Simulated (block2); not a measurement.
# DMRG/STO-6G run of GaF (SMILES [F][Ga])

Aim: the vertical ionisation energy of GaF at DMRG/STO-6G, from 2 runs. Input form: a Python script.

Program for the calculation: block2 0.5.4.

4 further runs of the same task are left out: 4 set aside as unsound or not needed.

## (1) The system as given

GaF has 2 atoms, charge 0, and is taken as a singlet. As SMILES, `[F][Ga]`. Geometry: relaxed at PBE0-D4/def2-TZVP.

Bond lengths: F1–Ga2 1.787 Å.

## (2) The energy at DMRG/STO-6G

File run_dmrg.py:

```python
import numpy as np
from pyscf import cc, dft, gto, mcscf, mp, scf
from pyblock2._pyscf.ao2mo import integrals as itg
from pyblock2.driver.core import DMRGDriver, SymmetryTypes

geom = """
F      0.00000000     0.00000000     0.01190527
Ga     0.00000000     0.00000000     3.38799548
"""
mol = gto.M(
    atom=geom,
    basis="sto-6g",
    unit="bohr",
    charge=0,
    verbose=3,
)
print("basis functions: %d" % (mol.nao))
mf = scf.RHF(mol)
mf.conv_tol = 1e-10
mf.max_cycle = 200
mf.kernel()
if not mf.converged:
    mf = mf.newton().run(mf.mo_coeff, mf.mo_occ)
print(f"SCF energy: {mf.e_tot:.10f}")
# MP2, CCSD and CCSD(T) with the same frozen core
ref = mf
pt = mp.MP2(ref, frozen=10).run()
mycc = cc.CCSD(ref, frozen=10)
mycc.max_cycle = 150
mycc.kernel()
print(f"E(MP2): {pt.e_tot:.10f}")
if mycc.converged:
    print("E(CCSD): %.10f" % (mycc.e_tot))
    print("E(CCSD(T)): %.10f" % (mycc.e_tot + mycc.ccsd_t()))
    print("T1: %.4f" % (mycc.get_t1_diagnostic()))
# a few density functionals on the same geometry and basis
ks = dft.RKS(mol, xc="revpbe").set(conv_tol=1e-9, verbose=3).run()
if ks.converged:
    print("E(revPBE): %.8f" % (ks.e_tot))
ks = dft.RKS(mol, xc="lda,vwn5").set(conv_tol=1e-9, verbose=3).run()
if ks.converged:
    print("E(SVWN5): %.8f" % (ks.e_tot))
ks = dft.RKS(mol, xc="b3lyp").set(conv_tol=1e-9, verbose=3).run()
if ks.converged:
    print(f"E(B3LYP): {ks.e_tot:.8f}")
# rotate to MP2 natural orbitals
occ_no, mo = mcscf.addons.make_natural_orbitals(mp.MP2(mf, frozen=10).run())
mf.mo_coeff = mo
ncas, n_elec, spin, ecore, h1e, g2e, orb_sym = itg.get_rhf_integrals(mf, ncore=10, ncas=13, pg_symm=False, g2e_symm=1)
driver = DMRGDriver(scratch="./tmp", symm_type=SymmetryTypes.SU2, stack_mem=1500 << 20, n_threads=1)
# order the orbitals along the chain
idx = driver.orbital_reordering(h1e, g2e, method="gaopt")
print("orbital order:", idx.tolist())
h1e = h1e[np.ix_(idx, idx)]
g2e = g2e[np.ix_(idx, idx, idx, idx)]
orb_sym = np.array(orb_sym)[idx]
driver.initialize_system(n_sites=ncas, n_elec=n_elec, spin=spin, orb_sym=orb_sym)
mpo = driver.get_qc_mpo(h1e=h1e, g2e=g2e, ecore=ecore, iprint=1)
ket = driver.get_random_mps(tag="GS", bond_dim=50, nroots=1)
bond_dims = [50] * 4 + [75] * 2 + [100] * 2
noises = [0.0001] * 4 + [0.0001] * 2 + [1e-05] * 2 + [0]
thrds = [1e-08] * 8
e = driver.dmrg(mpo, ket, n_sweeps=14, tol=1e-06, bond_dims=bond_dims, noises=noises, thrds=thrds, iprint=1)
ms, dws, es = driver.get_dmrg_results()
print("discarded weight: %.3e" % (dws[-1]))
print("final energy: %.10f" % (e))
csf, coef = driver.get_csf_coefficients(ket, cutoff=0.08, iprint=1)
print(f"leading coefficient squared: {np.max(np.abs(coef)) ** 2:.4f}")
# exact diagonalisation in the same space
ci = mcscf.CASCI(mf, 13, (10, 10))
ci.fix_spin_(ss=0)
ci.fcisolver.conv_tol = 1e-10
ci.fcisolver.max_cycle = 200
ci.kernel()
print("exact diagonalisation: %.10f" % (ci.e_tot))
```

The run is started by

```bash
$ python run_dmrg.py
```

What it wrote:

```text
basis functions: 23
SCF not converged.
SCF energy = -2011.54217627537
converged SCF energy = -2011.55261868671
SCF energy: -2011.5526186867
E(RMP2) = -2011.62627572146  E_corr = -0.0736570347492528
E(SCS-RMP2) = -2011.62931705982  E_corr = -0.0766983731060557
CCSD not converged
E(CCSD) = -2011.619162864941  E_corr = -0.06654417823041381
E(MP2): -2011.6262757215
SCF not converged.
SCF energy = -2012.99047597611
SCF not converged.
SCF energy = -1999.89906851098
converged SCF energy = -2013.27904020464
E(B3LYP): -2013.27904020
E(RMP2) = -2011.62627572146  E_corr = -0.0736570347492528
E(SCS-RMP2) = -2011.62931705982  E_corr = -0.0766983731060557
orbital order: [1, 3, 2, 4, 10, 9, 8, 5, 6, 0, 11, 7, 12]
integral symmetrize error =  0.0
integral cutoff error =  0.0
mpo terms =      16649

Build MPO | Nsites =    13 | Nterms =      16649 | Algorithm = FastBIP | Cutoff = 1.00e-20
 Site =     0 /    13 .. Mmpo =    14 DW = 0.00e+00 NNZ =       14 SPT = 0.0000 Tmvc = 0.001 T = 0.002
 Site =     1 /    13 .. Mmpo =    48 DW = 0.00e+00 NNZ =      232 SPT = 0.6548 Tmvc = 0.001 T = 0.003
 Site =     2 /    13 .. Mmpo =    70 DW = 0.00e+00 NNZ =      461 SPT = 0.8628 Tmvc = 0.001 T = 0.003
 Site =     3 /    13 .. Mmpo =   100 DW = 0.00e+00 NNZ =      797 SPT = 0.8861 Tmvc = 0.001 T = 0.003
 Site =     4 /    13 .. Mmpo =   138 DW = 0.00e+00 NNZ =     1170 SPT = 0.9152 Tmvc = 0.001 T = 0.004
 Site =     5 /    13 .. Mmpo =   184 DW = 0.00e+00 NNZ =     1544 SPT = 0.9392 Tmvc = 0.001 T = 0.004
 Site =     6 /    13 .. Mmpo =   184 DW = 0.00e+00 NNZ =     7489 SPT = 0.7788 Tmvc = 0.001 T = 0.007
 Site =     7 /    13 .. Mmpo =   138 DW = 0.00e+00 NNZ =     1548 SPT = 0.9390 Tmvc = 0.001 T = 0.002
 Site =     8 /    13 .. Mmpo =   100 DW = 0.00e+00 NNZ =     1173 SPT = 0.9150 Tmvc = 0.000 T = 0.002
 Site =     9 /    13 .. Mmpo =    70 DW = 0.00e+00 NNZ =      799 SPT = 0.8859 Tmvc = 0.000 T = 0.001
 Site =    10 /    13 .. Mmpo =    48 DW = 0.00e+00 NNZ =      465 SPT = 0.8616 Tmvc = 0.000 T = 0.001
 Site =    11 /    13 .. Mmpo =    14 DW = 0.00e+00 NNZ =      233 SPT = 0.6533 Tmvc = 0.000 T = 0.000
 Site =    12 /    13 .. Mmpo =     1 DW = 0.00e+00 NNZ =       14 SPT = 0.0000 Tmvc = 0.000 T = 0.000
Ttotal =      0.032 Tmvc-total = 0.009 MPO bond dimension =   184 MaxDW = 0.00e+00
NNZ =        15939 SIZE =       134332 SPT = 0.8813

Rank =     0 Ttotal =      0.032 MPO method = FastBipartite bond dimension =     184 NNZ =        15939 SIZE =       134332 SPT = 0.8813

Sweep =    0 | Direction =  forward | Bond dimension =   50 | Noise =  1.00e-04 | Dav threshold =  1.00e-08
Time elapsed =      0.569 | E =   -2011.7295066441 | DW = 1.08452e-06

Sweep =    1 | Direction = backward | Bond dimension =   50 | Noise =  1.00e-04 | Dav threshold =  1.00e-08
Time elapsed =      1.013 | E =   -2011.7407549050 | DE = -1.12e-02 | DW = 1.29273e-05

Sweep =    2 | Direction =  forward | Bond dimension =   50 | Noise =  1.00e-04 | Dav threshold =  1.00e-08
Time elapsed =      1.407 | E =   -2011.7412824509 | DE = -5.28e-04 | DW = 5.11314e-05

Sweep =    3 | Direction = backward | Bond dimension =   50 | Noise =  1.00e-04 | Dav threshold =  1.00e-08
Time elapsed =      1.819 | E =   -2011.7413463803 | DE = -6.39e-05 | DW = 6.08772e-05

Sweep =    4 | Direction =  forward | Bond dimension =   75 | Noise =  1.00e-04 | Dav threshold =  1.00e-08
Time elapsed =      2.344 | E =   -2011.7415089348 | DE = -1.63e-04 | DW = 5.81280e-06

Sweep =    5 | Direction = backward | Bond dimension =   75 | Noise =  1.00e-04 | Dav threshold =  1.00e-08
Time elapsed =      3.003 | E =   -2011.7415495381 | DE = -4.06e-05 | DW = 1.20842e-05

Sweep =    6 | Direction =  forward | Bond dimension =  100 | Noise =  1.00e-05 | Dav threshold =  1.00e-08
Time elapsed =      3.722 | E =   -2011.7415951787 | DE = -4.56e-05 | DW = 9.45075e-07

Sweep =    7 | Direction = backward | Bond dimension =  100 | Noise =  1.00e-05 | Dav threshold =  1.00e-08
Time elapsed =      4.937 | E =   -2011.7416157710 | DE = -2.06e-05 | DW = 1.08818e-06

Sweep =    8 | Direction =  forward | Bond dimension =  100 | Noise =  0.00e+00 | Dav threshold =  1.00e-07
Time elapsed =      5.674 | E =   -2011.7416254193 | DE = -9.65e-06 | DW = 9.97829e-07

Sweep =    9 | Direction = backward | Bond dimension =  100 | Noise =  0.00e+00 | Dav threshold =  1.00e-07
Time elapsed =      6.319 | E =   -2011.7416268048 | DE = -1.39e-06 | DW = 9.89327e-07

Sweep =   10 | Direction =  forward | Bond dimension =  100 | Noise =  0.00e+00 | Dav threshold =  1.00e-07
Time elapsed =      6.957 | E =   -2011.7416278708 | DE = -1.07e-06 | DW = 1.03106e-06

Sweep =   11 | Direction = backward | Bond dimension =  100 | Noise =  0.00e+00 | Dav threshold =  1.00e-07
Time elapsed =      7.590 | E =   -2011.7416280376 | DE = -1.67e-07 | DW = 1.00521e-06

discarded weight: 1.005e-06
final energy: -2011.7416280376
DTRIE T =      0.013
Number of CSF =         14 (cutoff =      0.08)
Sum of weights of included CSF =    0.876278389076945

CSF          0 22220+222202-  =   -0.609626105373261
CSF          1 222202+22202-  =   -0.438605868361086
CSF          2 222+02222202-  =   -0.338537046804581
CSF          3 2222++-22202-  =   -0.200562933333061
CSF          4 2222+0222202-  =    0.197247575264049
CSF          5 2222022+2202-  =    0.156064991464910
CSF          6 222++-222202-  =    0.130234892740912
CSF          7 22+202222202-  =   -0.123871070196394
CSF          8 2222+-2+2202-  =   -0.120713875927534
CSF          9 2+22-22222020  =   -0.117297764084260
CSF         10 222++2-22202-  =    0.112703897893935
CSF         11 2222+-+22202-  =    0.086221138661514
CSF         12 2222+2022202-  =    0.082806289682402
CSF         13 2222+2-+2202-  =   -0.080837327923323
leading coefficient squared: 0.3716
CASCI E = -2011.74163322173  E(CI) = -125.566196556357  S^2 = 0.0000000
exact diagonalisation: -2011.7416332217
```

Run time: 28 s. Hardware: 1 thread of Intel Xeon 6975P-C (Granite Rapids), shared host; peak memory 0.32 GiB.

(Part 1 of 2 ends here.)
